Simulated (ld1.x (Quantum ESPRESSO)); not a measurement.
# Pseudopotential generation for vanadium: TM, PBEsol

Aim: build the potential from the settings below, then test how well it stands in for the atom: other configurations, scattering, ghost states and the plane-wave cutoff that it needs.

Program: ld1.x (Quantum ESPRESSO) 7.5. Reference atom: PBEsol, scalar-relativistic, spherical and spin-unpolarised. All values are calculated.

**1. The atom and the settings**

The settings as typed:

```json
{
 "element": "vanadium (V, Z = 23)",
 "type": "norm-conserving Troullier–Martins (Kleinman–Bylander form)",
 "frozen core": "[Ne]",
 "valence charge": "13",
 "reference configuration": "3s2 3p6 3d3 4s2 4p0",
 "partial waves": "3s (bound): rc 1.15 bohr; 3d (bound): rc 1.72 bohr; 3p (bound): rc 1.50 bohr",
 "occupied shells without a wave": "4s",
 "local potential": "the p channel",
 "core correction": "a·sin(br)/r model core inside 0.75 bohr"
}
```

An earlier all-electron run gives the scale for the radii.

All-electron outer shells of the reference configuration (PBEsol, scalar-relativistic, ld1.x):

| shell | level (eV) | outermost node (bohr) | outermost maximum (bohr) |
| --- | --- | --- | --- |
| 2s | -601.89 | 0.09 | 0.26 |
| 2p | -502.79 | – | 0.21 |
| 3s | -70.03 | 0.38 | 0.82 |
| 3p | -43.95 | 0.35 | 0.84 |
| 3d | -5.18 | – | 0.90 |
| 4s | -4.72 | 1.17 | 2.76 |
| 4p | -1.43 | 1.30 | 3.63 |

**2. Generating the potential**

V.in reads:

```
 &input
   title='V', zed=23., rel=1, dft='PBESOL', iswitch=3,
   config='[Ar] 3d3 4s2 4p0',
   nld=3, rlderiv=1.90, eminld=-7.0, emaxld=5.0, deld=0.02
 /
 &inputp
   pseudotype=2, tm=.true., lloc=1,
   nlcc=.true., rcore=0.75,
   file_pseudopw='V.UPF', file_wfcaegen='ae.wfc', file_wfcncgen='nc.wfc', file_beta='beta', file_chi='chi'
 /
3
3S  1  0   2.00   0.00  1.15  1.15  0.0
3D  3  2   3.00   0.00  1.72  1.72  0.0
3P  2  1   6.00   0.00  1.50  1.50  0.0
 &test
   configts(1)='3s2 3p6 3d3 4s2 4p0'
 /
```

The run is started by

```sh
$ ld1.x < V.in > V.out
```

Output in V.out (without the banner and most projector matrices):

```text
     Program LD1 v.7.5
     --------------------------- All-electron run ----------------------------

     V
     scalar relativistic calculation

     atomic number is 23.00
     dft =PBESOL   lsd =0 sic =0 latt =0  beta=0.20 tr2=1.0E-14
     Exchange-correlation= PBESOL
                           (   1   4  10   8   0   0   0)
     mesh =1181 r(mesh) = 100.93793 a.u. xmin = -7.00 dx = 0.01250
     1 Ry =  13.60569312 eV, c = 137.03599908

     n l     nl                  e(Ry)          e(Ha)          e(eV)
     1 0     1S 1( 2.00)      -393.8337      -196.9169     -5358.3810
     2 0     2S 1( 2.00)       -44.2380       -22.1190      -601.8891
     2 1     2P 1( 6.00)       -36.9544       -18.4772      -502.7899
     3 0     3S 1( 2.00)        -5.1474        -2.5737       -70.0346
     3 1     3P 1( 6.00)        -3.2300        -1.6150       -43.9468
     3 2     3D 1( 3.00)        -0.3810        -0.1905        -5.1837
     4 0     4S 1( 2.00)        -0.3466        -0.1733        -4.7157
     4 1     4P 1( 0.00)        -0.1048        -0.0524        -1.4254

     final scf error:  4.9E-15 reached in  28 iterations

     Etot =   -1895.971570 Ry,    -947.985785 Ha,  -25796.007356 eV

     Ekin =    1913.287696 Ry,     956.643848 Ha,   26031.605244 eV
     Encl =   -4514.877961 Ry,   -2257.438980 Ha,  -61428.044020 eV
     Eh   =     793.754128 Ry,     396.877064 Ha,   10799.575083 eV
     Exc  =     -88.135434 Ry,     -44.067717 Ha,   -1199.143662 eV

     normalization and overlap integrals

     s(1S/1S) =  1.000000  <r> =   0.0665  <r2> =    0.0059  r(max) =   0.0435
     s(2S/2S) =  1.000000  <r> =   0.3085  <r2> =    0.1125  r(max) =   0.2565
     s(2P/2P) =  1.000000  <r> =   0.2743  <r2> =    0.0927  r(max) =   0.2074
     s(3S/3S) =  1.000000  <r> =   0.9493  <r2> =    1.0402  r(max) =   0.8204
     s(3P/3P) =  1.000000  <r> =   1.0173  <r2> =    1.2210  r(max) =   0.8411
     s(3D/3D) =  1.000000  <r> =   1.4493  <r2> =    2.8542  r(max) =   0.8954
     s(4S/4S) =  1.000000  <r> =   3.3373  <r2> =   12.8724  r(max) =   2.7580
     s(4P/4P) =  1.000000  <r> =   4.6680  <r2> =   25.8837  r(max) =   3.6310

     ------------------------ End of All-electron run ------------------------

     --------------------- Generating NC pseudopotential ---------------------

      Generating local pot.: lloc=1, matching radius rcloc =   1.5000

      Computing core charge for nlcc:

       r > 0.75 : true rho core
       r < 0.75 : rho core = a sin(br)/r    a=   2.00  b=   3.68

      Integrated core pseudo-charge :   2.43

      Wfc   3S  rcut= 1.150  Using Troullier-Martins method

      Wfc   3D  rcut= 1.715  Using Troullier-Martins method

     ------------------- End of pseudopotential generation -------------------

     [... the all-electron block is printed once more ...]


     Computing logarithmic derivative in   1.90747
     Computing logarithmic derivative in   1.90747
     Computing the partial wave expansion
     R is outside the sphere for l=    0 j= 0.00
       no projector for channel:   1
     R is outside the sphere for l=    2 j= 0.00

     ---------------------- Testing the pseudopotential ----------------------

     V
     scalar relativistic calculation

     atomic number is 23.00   valence charge is 13.00
     dft =PBESOL   lsd =0 sic =0 latt =0  beta=0.20 tr2=1.0E-14
     mesh =1181 r(mesh) = 100.93793 xmin = -7.00 dx = 0.01250

     n l     nl             e AE (Ry)        e PS (Ry)    De AE-PS (Ry)
     1 0     3S   1( 2.00)       -5.14744       -5.14748        0.00004
     2 1     3P   1( 6.00)       -3.23003       -3.23004        0.00001
     3 2     3D   1( 3.00)       -0.38100       -0.38100        0.00000
     2 0     4S   1( 2.00)       -0.34660       -0.35478        0.00818  !
     3 1     4P   1( 0.00)       -0.10476       -0.10589        0.00112

     eps = 8.9E-15  iter = 30

     Etot =   -1895.971570 Ry,    -947.985785 Ha,  -25796.007356 eV
     Etotps =  -143.763696 Ry,     -71.881848 Ha,   -1956.004728 eV

     Ekin =      61.244094 Ry,      30.622047 Ha,     833.268342 eV
     Encl =    -301.385636 Ry,    -150.692818 Ha,   -4100.560473 eV
     Ehrt =     115.664030 Ry,      57.832015 Ha,    1573.689295 eV
     Ecxc =     -18.446003 Ry,      -9.223002 Ha,    -250.970663 eV
     (Ecc =      -1.121375 Ry,      -0.560687 Ha,     -15.257079 eV)
     Epseu=      -0.840180 Ry,      -0.420090 Ha,     -11.431230 eV

     ---------------------- End of pseudopotential test ----------------------
```

Wall time 2.1 s (1 thread of Intel Xeon 6975P-C, shared host). This counts the later configuration tests of the new file too.

All-electron and pseudo partial waves u(r) = r·R(r), from the program's wave files:

```tsv
r (bohr)	3p AE	3p PS
0.086	-0.3786	0.0297
0.172	-0.5492	0.1154
0.258	-0.3622	0.2467
0.344	-0.0174	0.4078
0.430	0.3387	0.5797
0.516	0.6355	0.7428
0.602	0.8507	0.8803
0.688	0.9858	0.9804
0.774	1.0527	1.0382
0.860	1.0671	1.0550
0.946	1.0437	1.0366
1.032	0.9949	0.9918
1.118	0.9304	0.9295
1.204	0.8575	0.8574
1.290	0.7815	0.7815
1.376	0.7057	0.7057
1.462	0.6328	0.6328
1.548	0.5640	0.5640
1.634	0.5003	0.5003
1.720	0.4420	0.4420
1.806	0.3893	0.3893
1.892	0.3419	0.3419
1.978	0.2996	0.2996
2.064	0.2620	0.2620
2.150	0.2287	0.2287
2.236	0.1994	0.1994
```

**3. Testing the new file in other configurations**

V.test.in reads:

```
 &input
   title='V', zed=23., rel=1, dft='PBESOL', iswitch=2,
   config='[Ar] 3d3 4s2 4p0'
 /
 &test
   file_pseudo='V.UPF', nconf=8,
   configts(1)='3s2 3p6 3d3 4s2 4p0',
   configts(2)='3s2 3p6 3d3 4s1 4p0',
   configts(3)='3s2 3p6 3d3 4s0 4p0',
   configts(4)='3s2 3p6 3d2 4s0 4p0',
   configts(5)='3s2 3p6 3d3 4s1 4p1',
   configts(6)='3s2 3p6 3d3.5 4s1.5 4p0',
   configts(7)='3s1 3p6 3d3 4s2 4p0',
   configts(8)='3s2 3p5 3d3 4s2 4p0'
 /
```

The run is started by

```sh
$ ld1.x < V.test.in > V.test.out
```

V.test.out, the pseudopotential blocks:

```text
     ---------------------- Testing the pseudopotential ----------------------

     V
     scalar relativistic calculation

     atomic number is 23.00   valence charge is 13.00
     dft =PBESOL   lsd =0 sic =0 latt =0  beta=0.20 tr2=1.0E-14
     mesh =1181 r(mesh) = 100.93793 xmin = -7.00 dx = 0.01250

     n l     nl             e AE (Ry)        e PS (Ry)    De AE-PS (Ry)
     1 0     3S   1( 2.00)       -5.14744       -5.14748        0.00004
     2 1     3P   1( 6.00)       -3.23003       -3.23004        0.00001
     3 2     3D   1( 3.00)       -0.38100       -0.38100        0.00000
     2 0     4S   1( 2.00)       -0.34660       -0.35478        0.00818  !
     3 1     4P   1( 0.00)       -0.10476       -0.10589        0.00112

     eps = 6.0E-15  iter = 22

     Etot =   -1895.971570 Ry,    -947.985785 Ha,  -25796.007356 eV
     Etotps =  -143.763697 Ry,     -71.881849 Ha,   -1956.004745 eV

     Ekin =      61.244092 Ry,      30.622046 Ha,     833.268325 eV
     Encl =    -301.385636 Ry,    -150.692818 Ha,   -4100.560477 eV
     Ehrt =     115.664030 Ry,      57.832015 Ha,    1573.689301 eV
     Ecxc =     -18.446004 Ry,      -9.223002 Ha,    -250.970663 eV
     (Ecc =      -1.121375 Ry,      -0.560687 Ha,     -15.257079 eV)
     Epseu=      -0.840180 Ry,      -0.420090 Ha,     -11.431230 eV

     ---------------------- End of pseudopotential test ----------------------

     ---------------------- Testing the pseudopotential ----------------------

     V
     [...]
     n l     nl             e AE (Ry)        e PS (Ry)    De AE-PS (Ry)
     1 0     3S   1( 2.00)       -5.70658       -5.72714        0.02056  !
     2 1     3P   1( 6.00)       -3.78986       -3.80965        0.01980  !
     3 2     3D   1( 3.00)       -0.93007       -0.95005        0.01999  !
     2 0     4S   1( 1.00)       -0.80127       -0.84206        0.04079  !
     3 1     4P   1( 0.00)       -0.50029       -0.53448        0.03418  !

     eps = 5.2E-15  iter = 20

     Etot =   -1895.401986 Ry,    -947.700993 Ha,  -25788.257764 eV
     Etotps =  -143.171107 Ry,     -71.585553 Ha,   -1947.942139 eV
     dEtot_ae =       0.569584 Ry
     dEtot_ps =       0.592591 Ry,   Delta E=      -0.023006 Ry

     [...]
     ---------------------- End of pseudopotential test ----------------------

     ---------------------- Testing the pseudopotential ----------------------

     V
     [...]
     n l     nl             e AE (Ry)        e PS (Ry)    De AE-PS (Ry)
     1 0     3S   1( 2.00)       -6.35983       -6.40266        0.04283  !
     2 1     3P   1( 6.00)       -4.44263       -4.48394        0.04131  !
     3 2     3D   1( 3.00)       -1.56314       -1.60684        0.04370  !
     2 0     4S   1( 0.00)       -1.29150       -1.38575        0.09425  !
     3 1     4P   1( 0.00)       -0.93631       -1.02975        0.09344  !

     eps = 7.2E-15  iter = 35

     Etot =   -1894.358087 Ry,    -947.179044 Ha,  -25774.054802 eV
     Etotps =  -142.060837 Ry,     -71.030418 Ha,   -1932.836152 eV
     dEtot_ae =       1.613483 Ry
     dEtot_ps =       1.702860 Ry,   Delta E=      -0.089377 Ry

     [...]
     ---------------------- End of pseudopotential test ----------------------

     ---------------------- Testing the pseudopotential ----------------------

     V
     [...]
     n l     nl             e AE (Ry)        e PS (Ry)    De AE-PS (Ry)
     1 0     3S   1( 2.00)       -7.61131       -7.64390        0.03259  !
     2 1     3P   1( 6.00)       -5.67140       -5.70431        0.03290  !
     3 2     3D   1( 2.00)       -2.71285       -2.74280        0.02995  !
     2 0     4S   1( 0.00)       -2.01921       -2.13278        0.11357  !
     3 1     4P   1( 0.00)       -1.58483       -1.69891        0.11409  !

     eps = 7.5E-15  iter = 20

     Etot =   -1892.237664 Ry,    -946.118832 Ha,  -25745.204971 eV
     Etotps =  -139.902357 Ry,     -69.951179 Ha,   -1903.468542 eV
     dEtot_ae =       3.733906 Ry
     dEtot_ps =       3.861340 Ry,   Delta E=      -0.127433 Ry

     [...]
     ---------------------- End of pseudopotential test ----------------------

     ---------------------- Testing the pseudopotential ----------------------

     V
     [...]
     n l     nl             e AE (Ry)        e PS (Ry)    De AE-PS (Ry)
     1 0     3S   1( 2.00)       -5.25172       -5.25156       -0.00016
     2 1     3P   1( 6.00)       -3.33436       -3.33391       -0.00044
     3 2     3D   1( 3.00)       -0.47849       -0.47854        0.00005
     2 0     4S   1( 1.00)       -0.40720       -0.41685        0.00965  !
     3 1     4P   1( 1.00)       -0.15415       -0.15214       -0.00201

     eps = 9.2E-15  iter = 20

     Etot =   -1895.724039 Ry,    -947.862020 Ha,  -25792.639521 eV
     Etotps =  -143.506716 Ry,     -71.753358 Ha,   -1952.508340 eV
     dEtot_ae =       0.247531 Ry
     dEtot_ps =       0.256981 Ry,   Delta E=      -0.009450 Ry

     [...]
     ---------------------- End of pseudopotential test ----------------------

     ---------------------- Testing the pseudopotential ----------------------

     V
     [...]
     n l     nl             e AE (Ry)        e PS (Ry)    De AE-PS (Ry)
     1 0     3S   1( 2.00)       -4.99675       -5.00155        0.00480
     2 1     3P   1( 6.00)       -3.08555       -3.08966        0.00411
     3 2     3D   1( 3.50)       -0.26637       -0.27097        0.00459
     2 0     4S   1( 1.50)       -0.31267       -0.32432        0.01165  !
     3 1     4P   1( 0.00)       -0.08798       -0.09188        0.00390

     eps = 6.9E-15  iter = 28

     Etot =   -1895.967749 Ry,    -947.983874 Ha,  -25795.955359 eV
     Etotps =  -143.756079 Ry,     -71.878040 Ha,   -1955.901100 eV
     dEtot_ae =       0.003822 Ry
     dEtot_ps =       0.007618 Ry,   Delta E=      -0.003796 Ry

     [...]
     ---------------------- End of pseudopotential test ----------------------

     ---------------------- Testing the pseudopotential ----------------------

     V
     [...]
     n l     nl             e AE (Ry)        e PS (Ry)    De AE-PS (Ry)
     1 0     3S   1( 1.00)       -6.24973       -6.26573        0.01601  !
     2 1     3P   1( 6.00)       -4.31033       -4.32372        0.01339  !
     3 2     3D   1( 3.00)       -1.36852       -1.36996        0.00144
     2 0     4S   1( 2.00)       -0.93368       -0.95912        0.02544  !
     3 1     4P   1( 0.00)       -0.59115       -0.60798        0.01684  !

     eps = 6.5E-15  iter = 22

     Etot =   -1890.295242 Ry,    -945.147621 Ha,  -25718.776981 eV
     Etotps =  -138.077898 Ry,     -69.038949 Ha,   -1878.645506 eV
     dEtot_ae =       5.676328 Ry
     dEtot_ps =       5.685799 Ry,   Delta E=      -0.009471 Ry

     [...]
     ---------------------- End of pseudopotential test ----------------------

     ---------------------- Testing the pseudopotential ----------------------

     V
     [...]
     n l     nl             e AE (Ry)        e PS (Ry)    De AE-PS (Ry)
     1 0     3S   1( 2.00)       -6.22617       -6.23957        0.01340  !
     2 1     3P   1( 5.00)       -4.28842       -4.29922        0.01080  !
     3 2     3D   1( 3.00)       -1.34928       -1.35217        0.00289
     2 0     4S   1( 2.00)       -0.93279       -0.95759        0.02480  !
     3 1     4P   1( 0.00)       -0.59097       -0.60737        0.01640  !

     eps = 4.7E-15  iter = 27

     Etot =   -1892.233853 Ry,    -946.116926 Ha,  -25745.153119 eV
     Etotps =  -140.019099 Ry,     -70.009549 Ha,   -1905.056886 eV
     dEtot_ae =       3.737717 Ry
     dEtot_ps =       3.744599 Ry,   Delta E=      -0.006881 Ry

     [...]
     ---------------------- End of pseudopotential test ----------------------
```

Excitation and ionisation energies from 3s2 3p6 3d3 4s2 4p0, with the error of the potential.

| valence configuration | charge | ΔE all-electron (eV) | error AE − PS (meV) |
| --- | --- | --- | --- |
| 3s2 3p6 3d3 4s1 4p0 | +1 | 7.750 | -313 |
| 3s2 3p6 3d3 4s0 4p0 | +2 | 21.953 | -1216 |
| 3s2 3p6 3d2 4s0 4p0 | +3 | 50.802 | -1734 |
| 3s2 3p6 3d3 4s1 4p1 | 0 | 3.368 | -129 |
| 3s2 3p6 3d3.5 4s1.5 4p0 | 0 | 0.052 | -52 |
| 3s1 3p6 3d3 4s2 4p0 | +1 | 77.230 | -129 |
| 3s2 3p5 3d3 4s2 4p0 | +1 | 50.854 | -94 |

**4. Scattering by logarithmic derivatives**

Taken from the files of the generation run. The phase is arctan(r·u′/u) with u = r·R, unwrapped, with energies in Ry. A pole is an energy at which the radial function vanishes at the test radius. The pseudo phase is shifted by a multiple of π to meet the all-electron one at the reference energy. Levels narrower than the energy grid can be missing from the poles. The last column is the largest difference on the grid between −1 and +1 Ry.

| channel | radius (bohr) | reference (Ry) | poles AE | poles PS | window around the reference with phases within 0.05 rad (Ry) | largest difference near zero (rad) |
| --- | --- | --- | --- | --- | --- | --- |
| s | 1.91 | -5.15 | -4.88 | -4.88 | below 0.3 | 0.101 |
| p | 1.91 | -3.23 | -2.82 | -2.82 | below 1.8 | 0.012 |
| d | 1.91 | -0.38 | 0.43 | 0.44 | below 2.9 | 0.005 |

Phases (rad) along the scan:

```tsv
E (Ry)	s AE	s PS	d AE	d PS
-7.00	1.303	1.303	1.371	1.371
-6.48	1.262	1.262	1.363	1.363
-5.96	1.165	1.165	1.354	1.354
-5.44	0.368	0.365	1.343	1.343
-4.92	-1.550	-1.550	1.331	1.331
-4.40	-1.700	-1.701	1.315	1.316
-3.88	-1.758	-1.759	1.296	1.297
-3.36	-1.797	-1.798	1.272	1.273
-2.84	-1.832	-1.834	1.240	1.240
-2.32	-1.869	-1.872	1.191	1.192
-1.80	-1.911	-1.916	1.110	1.111
-1.28	-1.965	-1.972	0.932	0.934
-0.76	-2.038	-2.050	0.286	0.289
-0.24	-2.144	-2.167	-1.110	-1.109
0.28	-2.313	-2.361	-1.517	-1.515
0.80	-2.605	-2.706	-1.666	-1.661
1.32	-3.090	-3.262	-1.760	-1.751
1.84	-3.650	-3.811	-1.842	-1.828
2.36	-4.039	-4.147	-1.935	-1.910
2.88	-4.261	-4.336	-2.064	-2.015
3.40	-4.395	-4.451	-2.275	-2.171
3.92	-4.481	-4.527	-2.674	-2.439
4.44	-4.543	-4.582	-3.340	-2.919
4.96	-4.588	-4.624	-3.914	-3.545
```

**5. Plane-wave convergence, by spherical Bessel functions**

This step uses the generator's waves and projectors in a separate script. Basis: spherical Bessel functions vanishing at 20 bohr, q² up to the cutoff; potential fixed at the reference.

All-electron valence levels (Ry): 3s -5.1474, 4s -0.3466, 3d -0.3810, 3p -3.2300, 4p -0.1048. The lowest levels of each channel (Ry) by cutoff; the last column sums, over occupied levels, occupation times the distance from the level at 400 Ry. A positive value at high cutoff is not a bound level.

```tsv
cutoff (Ry)	s #1	s #2	d #1	p #1	p #2	f #1	Σ f·Δε (mRy)
8	-4.7704	-0.3141	0.0450	-1.6921	-0.0385	0.1074	11341.1
21	-4.9008	-0.3387	0.0249	-2.9905	-0.0919	0.1074	3180.7
40	-5.1034	-0.3509	-0.2223	-3.2238	-0.1053	0.1074	609.2
70	-5.1358	-0.3537	-0.3788	-3.2297	-0.1059	0.1074	34.0
100	-5.1434	-0.3544	-0.3809	-3.2300	-0.1059	0.1074	9.5
110	-5.1454	-0.3546	-0.3809	-3.2300	-0.1059	0.1074	5.0
160	-5.1471	-0.3547	-0.3810	-3.2300	-0.1059	0.1074	0.9
200	-5.1474	-0.3548	-0.3810	-3.2300	-0.1059	0.1074	0.2
400	-5.1475	-0.3548	-0.3810	-3.2300	-0.1059	0.1074	0.0
```

The sum stays within 10 mRy from 100 Ry and within 1 mRy from 160 Ry. The sum leaves out empty levels, which can need more. Ghost test: no level below the all-electron spectrum of its channel (s, d, p, f tested).

**6. Results**

```
                                                quantity                               value
               cutoffs for 10 and 1 mRy, occupied levels                   100 Ry and 160 Ry
                                            bound ghosts                          none found
                       largest miss of a reference level                        111 meV (4s)
                            largest test error (AE − PS)  -1734 meV, for 3s2 3p6 3d2 4s0 4p0
largest phase difference near zero energy, channels read                           0.101 rad
```

**Reading.** Already in the reference configuration the 4s level is off by 111 meV; it has no partial wave or projector of its own. By total energies transferability is poor: the largest error is 1734 meV on 50.8 eV, for 3s2 3p6 3d2 4s0 4p0. That test lies far up in energy; among those under 40 eV, nearer to bonding, the largest error is 1216 meV. The potential is hard: the looser tolerance needs 100 Ry. The slowest occupied level is 3s: taken alone it needs 120 Ry to come within 1 mRy, against 90 Ry for 4s. It is free of bound ghosts as far as tested. Of the channels read, s scatters worst near zero energy, by up to 0.10 rad.
